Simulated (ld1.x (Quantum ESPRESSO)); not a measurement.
# Pseudopotential generation for Cr: TM, PBE

Aim: build the potential from the settings below, then test how well it stands in for the atom: other configurations, scattering, ghost states and the plane-wave cutoff that it needs.

The numbers are computed with ld1.x (Quantum ESPRESSO) 7.5 (PBE, fully relativistic, spin-unpolarised reference atom).

### Step 1. The atom and the settings

The settings as typed:

```json
{
  "element": "chromium (Cr, Z = 24)",
  "type": "norm-conserving Troullier–Martins (Kleinman–Bylander form)",
  "frozen core": "[Ne] 3s2",
  "valence charge": "12",
  "reference configuration": "3p6 3d5 4s0.5 4p0.5",
  "partial waves": "3p (bound): rc 1.25 bohr; 3d (bound): rc 0.95 bohr; 4f channel at 0.25 Ry: rc 2.45 bohr; 4s (bound): rc 2.25 bohr",
  "occupied shells without a wave": "4p",
  "local potential": "the s channel",
  "core correction": "Bessel-smoothed model core, default radius (core density twice the valence density)"
}
```

### Step 2. Generation

Input file Cr.in:

```
 &input
   title='Cr', zed=24., rel=2, dft='PBE', iswitch=3,
   config='[Ar] 3d5 4s0.5 4p0.5 4f-2', rel_dist='average',
   nld=7, rlderiv=2.65, eminld=-5.0, emaxld=5.0, deld=0.02
 /
 &inputp
   pseudotype=2, tm=.true., lloc=0,
   nlcc=.true., new_core_ps=.true.,
   file_pseudopw='Cr.UPF', file_wfcaegen='ae.wfc', file_wfcncgen='nc.wfc', file_beta='beta', file_chi='chi'
 /
4
3P  2  1   6.00   0.00  1.25  1.25  0.0
3D  3  2   5.00   0.00  0.95  0.95  0.0
4F  4  3  -2.00   0.25  2.45  2.45  0.0
4S  1  0   0.50   0.00  2.25  2.25  0.0
 &test
   configts(1)='3p6 3d5 4s0.5 4p0.5'
 /
```

On the command line:

```
$ ld1.x < Cr.in > Cr.out
```

What the program wrote to Cr.out (without the banner and most projector matrices):

```text
     Program LD1 v.7.5
     --------------------------- All-electron run ----------------------------

     Cr
     dirac relativistic calculation

     atomic number is 24.00
     dft =PBE   lsd =0 sic =0 latt =0  beta=0.20 tr2=1.0E-14
     Exchange-correlation= PBE
                           (   1   4   3   4   0   0   0)
     mesh =1183 r(mesh) =  99.18097 a.u. xmin = -7.00 dx = 0.01250
     1 Ry =  13.60569312 eV, c = 137.03599908

     n l j   nl                  e(Ry)          e(Ha)          e(eV)
     Spin orbit split results
     1 0 0.5 1S 1( 2.00)      -432.2144      -216.1072     -5880.5761
     2 0 0.5 2S 1( 2.00)       -49.0707       -24.5354      -667.6410
     2 1 0.5 2P 1( 2.00)       -41.6726       -20.8363      -566.9849
     2 1 1.5 2P 1( 4.00)       -41.0369       -20.5185      -558.3359
     3 0 0.5 3S 1( 2.00)        -5.4904        -2.7452       -74.7008
     3 1 0.5 3P 1( 2.00)        -3.4431        -1.7216       -46.8463
     3 1 1.5 3P 1( 4.00)        -3.3685        -1.6843       -45.8310
     3 2 1.5 3D 1( 2.00)        -0.2697        -0.1349        -3.6699
     3 2 2.5 3D 1( 3.00)        -0.2640        -0.1320        -3.5919
     4 0 0.5 4S 1( 0.50)        -0.3315        -0.1657        -4.5099
     4 1 0.5 4P 1( 0.17)        -0.1032        -0.0516        -1.4041
     4 1 1.5 4P 1( 0.33)        -0.1012        -0.0506        -1.3771
     Averaged results
     1 0     1S 1( 2.00)      -432.2144      -216.1072     -5880.5761
     2 0     2S 1( 2.00)       -49.0707       -24.5354      -667.6410
     2 1     2P 1( 6.00)       -41.2488       -20.6244      -561.2189
     3 0     3S 1( 2.00)        -5.4904        -2.7452       -74.7008
     3 1     3P 1( 6.00)        -3.3934        -1.6967       -46.1694
     3 2     3D 1( 5.00)        -0.2663        -0.1331        -3.6231
     4 0     4S 1( 0.50)        -0.3315        -0.1657        -4.5099
     4 1     4P 1( 0.50)        -0.1019        -0.0509        -1.3861

     final scf error:  6.0E-15 reached in  30 iterations

     Etot =   -2100.976451 Ry,   -1050.488226 Ha,  -28585.240856 eV

     Ekin =    2125.637014 Ry,    1062.818507 Ha,   28920.764901 eV
     Encl =   -5016.219022 Ry,   -2508.109511 Ha,  -68249.136652 eV
     Eh   =     886.845704 Ry,     443.422852 Ha,   12066.150491 eV
     Exc  =     -97.240147 Ry,     -48.620073 Ha,   -1323.019595 eV

     normalization and overlap integrals

     s(1S/1S) =  1.000000  <r> =   0.0636  <r2> =    0.0054  r(max) =   0.0417
     s(2S/2S) =  1.000000  <r> =   0.2929  <r2> =    0.1014  r(max) =   0.2428
     s(2P/2P) =  1.000000  <r> =   0.2579  <r2> =    0.0820  r(max) =   0.1963
     s(2P/2P) =  1.000000  <r> =   0.2607  <r2> =    0.0837  r(max) =   0.1988
     s(3S/3S) =  1.000000  <r> =   0.9022  <r2> =    0.9407  r(max) =   0.7764
     s(3P/3P) =  1.000000  <r> =   0.9603  <r2> =    1.0906  r(max) =   0.7961
     s(3P/3P) =  1.000000  <r> =   0.9695  <r2> =    1.1115  r(max) =   0.7961
     s(3D/3D) =  1.000000  <r> =   1.4847  <r2> =    3.1475  r(max) =   0.8369
     s(3D/3D) =  1.000000  <r> =   1.4954  <r2> =    3.1985  r(max) =   0.8369
     s(4S/4S) =  1.000000  <r> =   3.3856  <r2> =   13.3735  r(max) =   2.7100
     s(4P/4P) =  1.000000  <r> =   5.0710  <r2> =   30.9167  r(max) =   3.8457
     s(4P/4P) =  1.000000  <r> =   5.1225  <r2> =   31.5385  r(max) =   3.8457

     ------------------------ End of All-electron run ------------------------

     --------------------- Generating NC pseudopotential ---------------------

      Generating local pot.: lloc=0, matching radius rcloc =   2.2500

      Computing core charge for nlcc:

       r > 0.46 : true rho core
      Core charge pseudized with two Bessel functions
      Integrated core pseudo-charge :   8.65

     Fully relativistic calculation: |psi|^2

     Wfc 3P LC norm =  0.99975763 SC norm =  0.00024235 missing  0.00000001

     Wfc 3P LC norm =  0.99976127 SC norm =  0.00023869 missing  0.00000004

     Wfc 3D LC norm =  0.99987351 SC norm =  0.00012648 missing  0.00000001

     Wfc 3D LC norm =  0.99987461 SC norm =  0.00012376 missing  0.00000162

      Wfc   3P  rcut= 1.249  Using Troullier-Martins method

      Wfc   3P  rcut= 1.249  Using Troullier-Martins method

      Wfc   3D  rcut= 0.948  Using Troullier-Martins method

      Wfc   3D  rcut= 0.948  Using Troullier-Martins method

      Wfc   4F  rcut= 2.452  Using Troullier-Martins method

      Wfc   4F  rcut= 2.452  Using Troullier-Martins method

     ------------------- End of pseudopotential generation -------------------

     [... the all-electron block is printed once more ...]


     Computing logarithmic derivative in   2.65971
     Computing logarithmic derivative in   2.65971
     Computing the partial wave expansion
       no projector for channel:   0
     R is outside the sphere for l=    1 j= 0.50
     R is outside the sphere for l=    1 j= 1.50
     R is outside the sphere for l=    2 j= 1.50
     R is outside the sphere for l=    2 j= 2.50
     R is outside the sphere for l=    3 j= 2.50
     R is outside the sphere for l=    3 j= 3.50

     ---------------------- Testing the pseudopotential ----------------------

     Cr
     dirac relativistic calculation

     atomic number is 24.00   valence charge is 12.00
     dft =PBE   lsd =0 sic =0 latt =0  beta=0.20 tr2=1.0E-14
     mesh =1183 r(mesh) =  99.18097 xmin = -7.00 dx = 0.01250

     n l  j  nl             e AE (Ry)       e PS (Ry)    De AE-PS (Ry)
     2 1 0.5 3P   1( 2.00)       -3.44314       -3.44314        0.00001
     2 1 1.5 3P   1( 4.00)       -3.36852       -3.36855        0.00003
     3 2 1.5 3D   1( 2.00)       -0.26973       -0.26956       -0.00017
     3 2 2.5 3D   1( 3.00)       -0.26400       -0.26403        0.00003
     1 0 0.5 4S   1( 0.50)       -0.33147       -0.33147        0.00000
     3 1 0.5 4P   1( 0.17)       -0.10320       -0.07753       -0.02567  !
     3 1 1.5 4P   1( 0.33)       -0.10122       -0.07678       -0.02443  !

     eps = 5.2E-15  iter = 17

     Etot =   -2100.976451 Ry,   -1050.488226 Ha,  -28585.240856 eV
     Etotps =  -149.293064 Ry,     -74.646532 Ha,   -2031.235612 eV

     Ekin =      81.867252 Ry,      40.933626 Ha,    1113.860704 eV
     Encl =    -168.235579 Ry,     -84.117789 Ha,   -2288.961658 eV
     Ehrt =     101.594253 Ry,      50.797126 Ha,    1382.260227 eV
     Ecxc =     -48.006388 Ry,     -24.003194 Ha,    -653.160179 eV
     (Ecc =     -29.132030 Ry,     -14.566015 Ha,    -396.361457 eV)
     Epseu=    -116.512602 Ry,     -58.256301 Ha,   -1585.234707 eV

     ---------------------- End of pseudopotential test ----------------------
```

Run time: 2.5 s. Hardware: 1 thread, shared host. (Generation and the later configuration tests together.)

[end of part 1 of 2]
